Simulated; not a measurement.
A run of the program:

Contents of input.yaml:

```yaml
crystal:
  lattice:
    - [1.96143346, -1.98571627, 0.0]
    - [1.96143346, 1.98571627, 0.0]
    - [0.0, 0.0, 4.01394563]
  atoms:
    - { symbol: Zr, position: [0.0, 0.0, 0.5] }
    - { symbol: B, position: [0.5, 0.5, 0.5] }
hamiltonian:
  xc: rpbe
  pseudopotentials: { kind: paw }
kpoints:
  mp_grid: { grid: [10, 10, 7] }
scf:
  occupations: { method: fermi_dirac, width: 0.05 }
output:
  forces: true
  stress: true
  eigenvalues: true
  write_density: true
  write_potential: true
  elf: true
  volumetric_format: npy
relax:
  f_tol: 0.01
  max_steps: 40
  cell: { stress_tol: 0.05 }
```

Potentials or basis: built-in PAW.

Command:

```console
$ dft run input.yaml --threads 2 --pin off --max-ram 5632MiB --backend cpu --events-out ev --progress --plain --runs-dir out
```

Hardware: 2 threads of Arm Neoverse N1 (shared host).

How long does it take, and how much memory?

It took 42 s on 2 threads of Arm Neoverse N1 (shared host), peak memory 0.36 GiB. Counts: scf iterations 95, plane waves 687, k points 124, bands 12, ion steps 15.
